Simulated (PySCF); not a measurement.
# C6H6N6V (+2): ligand-field states, part 2 of 2

PySCF 2.14.0. Atoms count from 0. Earlier steps stand in the parts before.

### 6 Ligand-field states: state-averaged CASSCF (polar angle and twist at [52, 30]°)

Job settings and geometry (Å):

```
{"job": {"kind": "lf", "basis": {"metal": "x2c-TZVPall", "ligand": "x2c-SVPall"}, "nevpt": true, "reuse": true}, "charge": 2, "metal": "V", "open_shell": "d3"}
V      0.000000     0.000000     0.000000
N      1.682163    -0.450734     1.360612
C      2.557497    -0.685279     2.068623
H      3.379550    -0.905548     2.733537
N     -0.450734     1.682163     1.360612
C     -0.685279     2.557497     2.068623
H     -0.905548     3.379550     2.733537
N     -1.231429    -1.231429     1.360612
C     -1.872218    -1.872218     2.068623
H     -2.474002    -2.474002     2.733537
N      1.682163     0.450734    -1.360612
C      2.557497     0.685279    -2.068623
H      3.379550     0.905548    -2.733537
N     -1.231429     1.231429    -1.360612
C     -1.872218     1.872218    -2.068623
H     -2.474002     2.474002    -2.733537
N     -0.450734    -1.682163    -1.360612
C     -0.685279    -2.557497    -2.068623
H     -0.905548    -3.379550    -2.733537
```

Method: state-averaged CASSCF of the metal d shell, SC-NEVPT2 on the averaged canonical orbitals, state-interaction spin-orbit coupling.

What it wrote:

```text
basis functions 246, electrons 105, active (3e, 5o)
start from the orbitals of the previous structure
stage 1: DIIS on the effective Fock matrix, level shift 0.30
cycle   1  E = -1495.7567252292  dE = -1.496e+03  max|g| = 2.195e+00
cycle   2  E = -1503.9626830951  dE = -8.206e+00  max|g| = 6.266e-01
cycle   3  E = -1504.7182753620  dE = -7.556e-01  max|g| = 2.107e-01
cycle   4  E = -1504.8187223898  dE = -1.004e-01  max|g| = 7.886e-02
cycle   5  E = -1504.8355972863  dE = -1.687e-02  max|g| = 3.409e-02
cycle   6  E = -1504.8388160026  dE = -3.219e-03  max|g| = 1.612e-02
cycle   7  E = -1504.8396878037  dE = -8.718e-04  max|g| = 9.265e-03
cycle   8  E = -1504.8399144442  dE = -2.266e-04  max|g| = 4.938e-03
cycle   9  E = -1504.8399754985  dE = -6.105e-05  max|g| = 2.463e-03
cycle  10  E = -1504.8399941356  dE = -1.864e-05  max|g| = 1.257e-03
cycle  11  E = -1504.8399991844  dE = -5.049e-06  max|g| = 5.496e-04
cycle  12  E = -1504.8400007310  dE = -1.547e-06  max|g| = 3.322e-04
cycle  13  E = -1504.8400012125  dE = -4.815e-07  max|g| = 2.144e-04
cycle  14  E = -1504.8400013891  dE = -1.767e-07  max|g| = 1.375e-04
cycle  15  E = -1504.8400014640  dE = -7.484e-08  max|g| = 8.475e-05
cycle  16  E = -1504.8400014918  dE = -2.779e-08  max|g| = 4.737e-05
cycle  17  E = -1504.8400015005  dE = -8.756e-09  max|g| = 2.706e-05
cycle  18  E = -1504.8400015034  dE = -2.894e-09  max|g| = 1.357e-05
cycle  19  E = -1504.8400015041  dE = -6.858e-10  max|g| = 6.605e-06
converged average energy = -1504.8400015041

 mult deg   label        CASSCF/cm-1   NEVPT2/cm-1
   4   1   4A2                 0.0           0.0
   4   1   4A1              9546.9       11822.7
   4   2   4E               9711.7       12110.4
   2   2   2E              14867.9       13169.2
   2   2   2E              15574.7       13948.7
   2   1   2A2             16724.6       15187.2
   4   1   4A2             13571.3       15939.8
   2   1   2A1             20049.9       18073.0
   4   2   4E              17545.4       20419.6
   2   2   2E              22492.1       21062.7
   2   1   2A1             22767.6       23392.3
   2   2   2E              25032.5       25602.0
   2   1   2A2             25805.5       26093.8
   2   2   2E              26508.9       26758.5
   4   2   4E              25730.9       26880.7
   2   1   2A1             26265.5       26902.2
   2   2   2E              27946.0       27763.8
   4   1   4A2             28594.0       29855.2
   2   1   2A2             30083.0       30278.2
   2   2   2E              32289.7       32540.7
   2   2   2E              35591.1       36474.5
   2   1   2A1             37193.0       37748.1
   2   2   2E              37257.8       38296.4
   2   1   2A2             40848.1       38426.6
   2   1   2A2             37056.1       39025.7
   2   1   2A1             41239.5       39222.6
   2   2   2E              41929.9       41043.0
   2   2   2E              43641.3       43729.8
   2   2   2E              46702.2       45439.3
   2   1   2A2             47177.7       46290.0
   2   2   2E              62380.7       57798.1
   2   2   2E              65504.4       60833.2
   2   1   2A1             66678.6       61603.1

spin-orbit levels / cm-1
      0.00  x2  4A2 1.00
      1.39  x2  4A2 1.00
  11798.41  x2  4A1 0.98
  11814.84  x2  4A1 0.98
  12057.53  x2  4E 0.99
  12082.37  x2  4E 0.98
  12113.72  x2  4E 0.98
  12149.24  x2  4E 0.98
  13167.84  x2  2E 0.97
  13235.89  x2  2E 0.96
  13905.39  x2  2E 0.99
  13997.15  x2  2E 0.99
  15185.41  x2  2A2 0.99
  15942.07  x2  4A2 0.99
  15965.52  x2  4A2 0.99
  18090.77  x2  2A1 0.99
  20293.41  x2  4E 0.96 2E 0.04
  20375.36  x2  4E 0.97
  20454.05  x2  4E 0.99
  20528.27  x2  4E 1.00
  21092.26  x2  2E 0.95 4E 0.05
  21105.50  x2  2E 0.97
  23410.41  x2  2A1 0.99
  25541.06  x2  2E 0.99
  25666.44  x2  2E 1.00
  26057.77  x2  2A2 0.94 4E 0.05
  26697.02  x2  2E 0.72 4E 0.27
  26705.98  x2  2E 0.78 4E 0.22
  26860.86  x2  4E 0.87 2A1 0.10
  26906.52  x2  2A1 0.67 4E 0.29
```

Run time: 49 s. Hardware: 1 thread of Arm Neoverse N1, shared host; peak memory 0.68 GiB.

Key values:

```tsv
quantity	value
spin-orbit constant ζ	166 cm⁻¹
```

Powder susceptibility:

```tsv
T (K)	χT (cm³ K/mol)	μ(eff)
2	1.761	3.75
20	1.820	3.81
100	1.832	3.83
300	1.859	3.85
```

### 7 Ligand-field states: state-averaged CASSCF (polar angle and twist at [50, 15]°)

Job settings and geometry (Å):

```
{"job": {"kind": "lf", "basis": {"metal": "x2c-TZVPall", "ligand": "x2c-SVPall"}, "nevpt": true, "reuse": true}, "charge": 2, "metal": "V", "open_shell": "d3"}
V      0.000000     0.000000     0.000000
N      1.678475    -0.220975     1.420561
C      2.551889    -0.335963     2.159766
H      3.372139    -0.443951     2.853977
N     -0.647867     1.564089     1.420561
C     -0.984992     2.377982     2.159766
H     -1.301597     3.142334     2.853977
N     -1.030608    -1.343114     1.420561
C     -1.566897    -2.042020     2.159766
H     -2.070542    -2.698383     2.853977
N      1.678475     0.220975    -1.420561
C      2.551889     0.335963    -2.159766
H      3.372139     0.443951    -2.853977
N     -1.030608     1.343114    -1.420561
C     -1.566897     2.042020    -2.159766
H     -2.070542     2.698383    -2.853977
N     -0.647867    -1.564089    -1.420561
C     -0.984992    -2.377982    -2.159766
H     -1.301597    -3.142334    -2.853977
```

With the program's defaults for keys left out, this is: state-averaged CASSCF of the metal d shell, SC-NEVPT2 on the averaged canonical orbitals, state-interaction spin-orbit coupling.

What it wrote:

```text
basis functions 246, electrons 105, active (3e, 5o)
start from the orbitals of the previous structure
stage 1: DIIS on the effective Fock matrix, level shift 0.30
cycle   1  E = -1496.5000113544  dE = -1.497e+03  max|g| = 2.057e+00
cycle   2  E = -1504.0325697155  dE = -7.533e+00  max|g| = 5.470e-01
cycle   3  E = -1504.7248499768  dE = -6.923e-01  max|g| = 1.834e-01
cycle   4  E = -1504.8164226500  dE = -9.157e-02  max|g| = 7.631e-02
cycle   5  E = -1504.8314775554  dE = -1.505e-02  max|g| = 3.444e-02
cycle   6  E = -1504.8343178046  dE = -2.840e-03  max|g| = 1.530e-02
cycle   7  E = -1504.8350688977  dE = -7.511e-04  max|g| = 8.784e-03
cycle   8  E = -1504.8352677447  dE = -1.988e-04  max|g| = 4.647e-03
cycle   9  E = -1504.8353222003  dE = -5.446e-05  max|g| = 2.387e-03
cycle  10  E = -1504.8353387333  dE = -1.653e-05  max|g| = 1.230e-03
cycle  11  E = -1504.8353434321  dE = -4.699e-06  max|g| = 5.446e-04
cycle  12  E = -1504.8353448602  dE = -1.428e-06  max|g| = 3.489e-04
cycle  13  E = -1504.8353453353  dE = -4.751e-07  max|g| = 2.097e-04
cycle  14  E = -1504.8353455170  dE = -1.817e-07  max|g| = 1.322e-04
cycle  15  E = -1504.8353455917  dE = -7.470e-08  max|g| = 7.721e-05
cycle  16  E = -1504.8353456185  dE = -2.681e-08  max|g| = 4.261e-05
cycle  17  E = -1504.8353456268  dE = -8.347e-09  max|g| = 2.294e-05
cycle  18  E = -1504.8353456294  dE = -2.594e-09  max|g| = 1.161e-05
cycle  19  E = -1504.8353456300  dE = -5.621e-10  max|g| = 5.780e-06
converged average energy = -1504.8353456300

 mult deg   label        CASSCF/cm-1   NEVPT2/cm-1
   4   1   4A2                 0.0           0.0
   4   1   4A1              7509.8        9395.7
   4   2   4E               7777.1        9861.2
   4   1   4A2              8913.4       10812.5
   2   2   2E              13902.5       11839.4
   2   2   2E              14701.0       13084.6
   2   1   2A1             18093.4       15972.1
   2   1   2A2             17495.9       15986.5
   4   2   4E              16243.5       19469.6
   2   1   2A1             20914.8       21186.4
   4   2   4E              22058.5       22159.9
   2   2   2E              22135.2       22385.0
   2   1   2A2             22895.4       22494.5
   2   2   2E              23749.5       22898.5
   2   2   2E              24735.0       24324.9
   2   1   2A1             25013.3       25326.1
   2   2   2E              26375.0       25959.2
   2   1   2A2             26260.6       26395.6
   4   1   4A2             26907.0       27595.2
   2   2   2E              31008.6       31354.6
   2   2   2E              31326.6       31650.2
   2   1   2A1             33916.6       34543.2
   2   2   2E              34302.6       34969.5
   2   1   2A2             34517.4       36002.4
   2   1   2A1             38846.7       36083.0
   2   1   2A2             39106.1       36320.9
   2   2   2E              37246.4       37553.3
   2   2   2E              41018.1       39063.8
   2   2   2E              43176.6       41109.2
   2   1   2A2             44101.4       42666.0
   2   2   2E              59783.9       54431.6
   2   2   2E              62131.1       57035.8
   2   1   2A1             64010.2       58265.5

spin-orbit levels / cm-1
      0.00  x2  4A2 1.00
      3.97  x2  4A2 1.00
   9357.40  x2  4A1 0.97
   9393.47  x2  4A1 0.99
   9797.56  x2  4E 1.00
   9838.55  x2  4E 0.99
   9879.66  x2  4E 0.99
   9921.54  x2  4E 0.99
  10822.41  x2  4A2 0.99
  10840.73  x2  4A2 0.97
  11759.96  x2  2E 0.99
  11967.29  x2  2E 0.99
  13097.24  x2  2E 0.99
  13104.39  x2  2E 0.99
  15852.57  x2  2A1 0.51 2A2 0.49
  16115.19  x2  2A2 0.51 2A1 0.49
  19337.56  x2  4E 1.00
  19432.05  x2  4E 1.00
  19518.67  x2  4E 0.99
  19601.79  x2  4E 0.99
  21213.33  x2  2A1 0.98
  22027.13  x2  4E 0.84 2A2 0.15
  22124.21  x2  4E 0.98
  22168.50  x2  4E 0.98
  22226.01  x2  4E 0.96 2E 0.03
  22306.09  x2  2E 0.94 4E 0.05
  22475.29  x2  2E 0.99
  22593.13  x2  2A2 0.83 4E 0.14
  22874.12  x2  2E 0.97
  22969.31  x2  2E 0.98
```

Wall time 49 s (1 thread of Arm Neoverse N1, shared host); peak memory 0.68 GiB.

In short:

```tsv
quantity	value
spin-orbit constant ζ	165 cm⁻¹
```

Powder susceptibility:

```tsv
T (K)	χT (cm³ K/mol)	μ(eff)
2	1.524	3.49
20	1.802	3.80
100	1.822	3.82
300	1.855	3.85
```

### 8 Ligand-field states: state-averaged CASSCF (polar angle and twist at [49.1, 0]°)

Job settings and geometry (Å):

```
{"job": {"kind": "lf", "basis": {"metal": "x2c-TZVPall", "ligand": "x2c-SVPall"}, "nevpt": true, "reuse": true}, "charge": 2, "metal": "V", "open_shell": "d3"}
V      0.000000     0.000000     0.000000
N      1.670436     0.000000     1.446977
C      2.539668     0.000000     2.199929
H      3.355989     0.000000     2.907049
N     -0.835218     1.446640     1.446977
C     -1.269834     2.199417     2.199929
H     -1.677995     2.906372     2.907049
N     -0.835218    -1.446640     1.446977
C     -1.269834    -2.199417     2.199929
H     -1.677995    -2.906372     2.907049
N      1.670436     0.000000    -1.446977
C      2.539668     0.000000    -2.199929
H      3.355989     0.000000    -2.907049
N     -0.835218     1.446640    -1.446977
C     -1.269834     2.199417    -2.199929
H     -1.677995     2.906372    -2.907049
N     -0.835218    -1.446640    -1.446977
C     -1.269834    -2.199417    -2.199929
H     -1.677995    -2.906372    -2.907049
```

With the program's defaults for keys left out, this is: state-averaged CASSCF of the metal d shell, SC-NEVPT2 on the averaged canonical orbitals, state-interaction spin-orbit coupling.

What it wrote:

```text
basis functions 246, electrons 105, active (3e, 5o)
start from the orbitals of the previous structure
stage 1: DIIS on the effective Fock matrix, level shift 0.30
cycle   1  E = -1497.2494019952  dE = -1.497e+03  max|g| = 2.104e+00
cycle   2  E = -1504.1057664135  dE = -6.856e+00  max|g| = 5.965e-01
cycle   3  E = -1504.7342692561  dE = -6.285e-01  max|g| = 1.975e-01
cycle   4  E = -1504.8166168612  dE = -8.235e-02  max|g| = 5.933e-02
cycle   5  E = -1504.8298512447  dE = -1.323e-02  max|g| = 2.674e-02
cycle   6  E = -1504.8323103702  dE = -2.459e-03  max|g| = 1.444e-02
cycle   7  E = -1504.8329352781  dE = -6.249e-04  max|g| = 8.505e-03
cycle   8  E = -1504.8331034200  dE = -1.681e-04  max|g| = 4.660e-03
cycle   9  E = -1504.8331503628  dE = -4.694e-05  max|g| = 2.404e-03
cycle  10  E = -1504.8331646729  dE = -1.431e-05  max|g| = 1.211e-03
cycle  11  E = -1504.8331688725  dE = -4.200e-06  max|g| = 5.788e-04
cycle  12  E = -1504.8331701850  dE = -1.312e-06  max|g| = 3.709e-04
cycle  13  E = -1504.8331706441  dE = -4.591e-07  max|g| = 2.235e-04
cycle  14  E = -1504.8331708229  dE = -1.788e-07  max|g| = 1.375e-04
cycle  15  E = -1504.8331708955  dE = -7.265e-08  max|g| = 7.434e-05
cycle  16  E = -1504.8331709205  dE = -2.503e-08  max|g| = 4.208e-05
cycle  17  E = -1504.8331709281  dE = -7.515e-09  max|g| = 2.211e-05
cycle  18  E = -1504.8331709303  dE = -2.244e-09  max|g| = 1.058e-05
cycle  19  E = -1504.8331709308  dE = -4.873e-10  max|g| = 4.876e-06
converged average energy = -1504.8331709308

 mult deg   label        CASSCF/cm-1   NEVPT2/cm-1
   4   1   4A2'                0.0           0.0
   4   1   4A1''            6352.8        8100.7
   4   1   4A2''            6389.7        8124.1
   4   2   4E''             6653.7        8630.0
   2   2   2E'             13100.0       10865.5
   2   2   2E'             14135.4       12580.7
   2   1   2A1'            16955.3       14787.7
   2   1   2A2'            19137.9       16720.9
   4   2   4E'             15473.5       19127.3
   4   2   4E''            20154.7       19594.6
   2   1   2A2''           19546.8       19733.6
   2   1   2A1''           19810.1       19965.7
   2   2   2E''            20563.3       20659.3
   2   2   2E''            23548.9       22827.0
   2   2   2E''            25698.7       24516.7
   2   1   2A1''           24298.0       24523.0
   2   1   2A2''           24496.1       24696.6
   2   2   2E''            25012.0       25523.7
   4   1   4A2'            25877.6       26357.9
   2   2   2E'             27835.1       27582.2
   2   2   2E''            32722.7       32157.7
   2   1   2A1'            32091.7       32608.8
   2   2   2E'             33278.7       33226.6
   2   2   2E'             31650.6       33435.8
   2   1   2A2'            33236.8       34588.4
   2   1   2A1''           37630.5       34726.6
   2   1   2A2''           38067.2       35131.1
   2   2   2E'             40122.2       37905.1
   2   2   2E''            41322.8       38987.3
   2   1   2A2'            42526.7       40891.2
   2   2   2E'             58635.6       53094.3
   2   2   2E''            60348.7       55069.4
   2   1   2A1'            62611.8       56619.0

spin-orbit levels / cm-1
      0.00  x2  4A2' 1.00
      7.03  x2  4A2' 1.00
   7864.64  x2  4A1'' 0.52 4A2'' 0.47
   8034.78  x2  4A1'' 0.57 4A2'' 0.43
   8201.16  x2  4A2'' 0.57 4A1'' 0.43
   8359.05  x2  4A2'' 0.52 4A1'' 0.47
   8567.50  x2  4E'' 1.00
   8614.23  x2  4E'' 1.00
   8657.31  x2  4E'' 1.00
   8698.38  x2  4E'' 0.99
  10762.71  x2  2E' 0.99
  11019.35  x2  2E' 0.99
  12590.59  x2  2E' 1.00
  12596.54  x2  2E' 1.00
  14784.56  x2  2A1' 0.99
  16724.28  x2  2A2' 0.98
  18974.90  x2  4E' 1.00
  19085.45  x2  4E' 1.00
  19161.68  x2  4E' 0.95 2A2'' 0.04
  19222.46  x2  4E' 0.91 2A2'' 0.06 2A1'' 0.04
  19536.77  x2  4E'' 1.00
  19573.67  x2  4E'' 0.99
  19620.76  x2  4E'' 1.00
  19684.95  x2  4E'' 1.00
  19760.10  x2  2A2'' 0.77 2A1'' 0.16 4E' 0.07
  20069.10  x2  2A1'' 0.79 2A2'' 0.13 4E' 0.07
  20571.30  x2  2E'' 1.00
  20767.62  x2  2E'' 1.00
  22800.57  x2  2E'' 0.99
  22864.85  x2  2E'' 0.99
```

Run time: 49 s. Hardware: 1 thread of Arm Neoverse N1, shared host; peak memory 0.68 GiB.

From this job:

```tsv
quantity	value
spin-orbit constant ζ	165 cm⁻¹
```

Powder susceptibility:

```tsv
T (K)	χT (cm³ K/mol)	μ(eff)
2	1.338	3.27
20	1.780	3.77
100	1.815	3.81
300	1.852	3.85
```

### 9 Ligand field across the series

From the NEVPT2 states (cm⁻¹; the spread is that of the fitted one-electron ligand-field levels):

```tsv
step	setting	ground state	next state	orbital spread	Racah B	ζ	μ(eff), 300 K
2	as given	4A2g	2Eg at 13736	12671	875	167	3.86
3	polar angle and twist at [50, 60]	4A2g	2Eg at 13702	12748	874	167	3.86
4	polar angle and twist at [59, 60]	4A2g	2Eg at 13694	12820	874	167	3.86
5	polar angle and twist at [54.7356, 45]	4A2	2E at 13674	12210	865	167	3.86
6	polar angle and twist at [52, 30]	4A2	4A1 at 11823	11086	834	166	3.85
7	polar angle and twist at [50, 15]	4A2	4A1 at 9396	10389	778	165	3.85
8	polar angle and twist at [49.1, 0]	4A2'	4A1'' at 8101	10538	727	165	3.85
```

### 10 What came out

The summary covers parts 1 to 2.

| quantity | value |
| --- | --- |
| spin-orbit constant ζ (step 2, state-averaged CASSCF) | 167 cm⁻¹ |
| ground multiplicity, μ(eff) at 300 K (step 2, 6 donors at 2.21 Å) | 4, 3.86 μB |
| ground multiplicity, μ(eff) at 300 K (step 3, 6 donors at 2.21 Å) | 4, 3.86 μB |
| ground multiplicity, μ(eff) at 300 K (step 4, 6 donors at 2.21 Å) | 4, 3.86 μB |
| ground multiplicity, μ(eff) at 300 K (step 5, 6 donors at 2.21 Å) | 4, 3.86 μB |
| ground multiplicity, μ(eff) at 300 K (step 6, 6 donors at 2.21 Å) | 4, 3.85 μB |
| ground multiplicity, μ(eff) at 300 K (step 7, 6 donors at 2.21 Å) | 4, 3.85 μB |
| ground multiplicity, μ(eff) at 300 K (step 8, 6 donors at 2.21 Å) | 4, 3.85 μB |

**Reading.** In step 2, χT goes from 1.83 at 2 K to 1.86 cm³ K/mol at 300 K: nearly flat, so one level governs the whole range. The spread of the ligand-field levels runs from 10389 cm⁻¹ (polar angle and twist at [50, 15]) to 12820 cm⁻¹ (polar angle and twist at [59, 60]); μ(eff) at 300 K: 3.85 to 3.86 μB.
